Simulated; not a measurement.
# C2H7NOSi: single point from an input written key by key

Wanted for C2H7NOSi: a single point from an input written key by key.

Computed with an electronic-structure code, driven from Python. Level of theory: B3LYP/def2-SVP.

### 1 Starting point

Bond lengths: C1–N2 1.431 Å, N2–Si3 1.657 Å, N2–C4 1.457 Å, Si3–C4 1.822 Å, C4–O5 1.430 Å, C1–H6 1.140 Å, C1–H7 1.050 Å, C1–H8 1.115 Å, Si3–H9 1.530 Å, Si3–H10 1.492 Å, C4–H11 1.116 Å, O5–H12 0.976 Å. Angles (14 of 22 angles, heavy atoms first): C1–N2–Si3 124.2°, C1–N2–C4 114.4°, Si3–N2–C4 71.3°, N2–Si3–C4 49.2°, N2–C4–Si3 59.5°, N2–C4–O5 112.7°, Si3–C4–O5 122.9°, N2–C1–H6 109.0°, N2–C1–H7 117.5°, N2–C1–H8 106.8°, N2–Si3–H9 107.1°, N2–Si3–H10 107.2°, C4–Si3–H9 122.3°, C4–Si3–H10 120.6°.

No structure file is read: the coordinates are typed or built in the script.

### 2 The code

c2h7nosi_deck.py reads:

```python
import dft as az

DECK = """
crystal:
  periodic: [false, false, false]
  atoms:
    - { symbol: C, position_ang: [-1.2855, -0.0325, 0.7] }
    - { symbol: "N", position_ang: [-0.1369, 0.4295, -0.0186] }
    - { symbol: Si, position_ang: [1.4256, 0.2381, 0.4983] }
    - { symbol: C, position_ang: [0.5066, -0.5856, -0.8423] }
    - { symbol: O, position_ang: [0.6165, -0.1952, -2.2139] }
    - { symbol: H, position_ang: [-1.5864, 0.7557, 1.4667] }
    - { symbol: H, position_ang: [-1.2185, -0.9697, 1.1693] }
    - { symbol: H, position_ang: [-2.1428, -0.0089, -0.0121] }
    - { symbol: H, position_ang: [1.3649, -0.2458, 1.9481] }
    - { symbol: H, position_ang: [2.1313, 1.5303, 0.2545] }
    - { symbol: H, position_ang: [0.2281, -1.6406, -0.6066] }
    - { symbol: H, position_ang: [0.174, 0.6695, -2.3093] }
basis:
  gaussian: { orbitals: def2-SVP }
hamiltonian:
  xc: b3lyp
accuracy: medium
scf:
  lower_state_search: "off"
"""


def main() -> None:
    session = az.Session.from_yaml(DECK)
    summary = session.plan(threads=1).execute().report

    for key in ("converged", "free_energy_ev", "reference_energy_ev", "n_frozen", "n_occupied", "n_virtual"):
        print(f"{key:22s} {summary[key]}")
    symbols = ["C", "N", "Si", "C", "O", "H", "H", "H", "H", "H", "H", "H"]
    state = summary["mean_field"]["state"]
    print(f"mean field: {state['energy']['hartree']:.7f} Ha, <S^2> = {abs(state['spin_squared']):.4f}, stability: {state.get('stability', {}).get('kind')}")


if __name__ == "__main__":
    main()
```

### 3 Launch

Started as:

```
> python c2h7nosi_deck.py
```

Log:

```text
converged              True
free_energy_ev         -13594.271815238046
reference_energy_ev    -13594.271815238046
n_frozen               0
n_occupied             [24, 24]
n_virtual              [85, 85]
mean field: -499.5802747 Ha, <S^2> = 0.0000, stability: undecided
```

Wall time 2.6 s (1 thread of Arm Neoverse V1, shared host); peak memory 0.23 GiB.

Lines on the test bed's own set-up are left out of the output.

### 4 The run's own record

From the engine's report, whether the script printed it or not:

| item | value |
| --- | --- |
| SCF cycles in all | 20 |
| orbitals | 109 |
| total energy (eV) | -13594.27182 |

### 5 Again, from the shell

The engine's input of that run, saved to a file, gives the whole log.

input.yaml reads:

```yaml
crystal:
  periodic: [false, false, false]
  atoms:
    - { symbol: C, position_ang: [-1.2855, -0.0325, 0.7] }
    - { symbol: "N", position_ang: [-0.1369, 0.4295, -0.0186] }
    - { symbol: Si, position_ang: [1.4256, 0.2381, 0.4983] }
    - { symbol: C, position_ang: [0.5066, -0.5856, -0.8423] }
    - { symbol: O, position_ang: [0.6165, -0.1952, -2.2139] }
    - { symbol: H, position_ang: [-1.5864, 0.7557, 1.4667] }
    - { symbol: H, position_ang: [-1.2185, -0.9697, 1.1693] }
    - { symbol: H, position_ang: [-2.1428, -0.0089, -0.0121] }
    - { symbol: H, position_ang: [1.3649, -0.2458, 1.9481] }
    - { symbol: H, position_ang: [2.1313, 1.5303, 0.2545] }
    - { symbol: H, position_ang: [0.2281, -1.6406, -0.6066] }
    - { symbol: H, position_ang: [0.174, 0.6695, -2.3093] }
basis:
  gaussian: { orbitals: def2-SVP }
hamiltonian:
  xc: b3lyp
accuracy: medium
scf:
  lower_state_search: "off"
```

Started as:

```
> dft run input.yaml --threads 1 --pin off --max-ram 4096MiB --backend cpu --events-out ev --progress --plain --runs-dir out
```

Log, shortened:

```text
Warning: RAYON_NUM_THREADS=1 ignored (pool sized by the plan → 1); use --threads N
[...]
Functional definition: B3LYP
[...]
1233 factors; their error is unknown
[...]
mean field -13594.27157813 eV, -499.5802659680 hartree, gradient 1.2e-6 eV, S^2 0.000000; 0 other end points of the search recorded, 0 dependent functions left out
reference -13594.27181524 eV, -499.5802746816 hartree; 24, 24 occupied and 85, 85 virtual orbitals, 1233 factors
Total energy: -13594.27181524 eV, -499.5802746816 hartree
Checks for a lower state left out: stability, starts, cluster_reference, orbital_swaps, neighbouring_geometries, increment
```

It took 2.5 s on 1 thread of Arm Neoverse V1, shared host; peak memory 0.18 GiB.

Script and command line differ by 0.000 meV in the energy.

### 6 Results

| quantity | value |
| --- | --- |
| total energy | -13594.2718 eV |

**Reading.** The run converged in 20 cycles with 109 orbitals. The geometry is a force-field or estimated start, not a minimum of this method, and the basis set is short of its limit. b3lyp holds the VWN-RPA fit, as in Gaussian; the form of ORCA and Turbomole is b3lyp5.
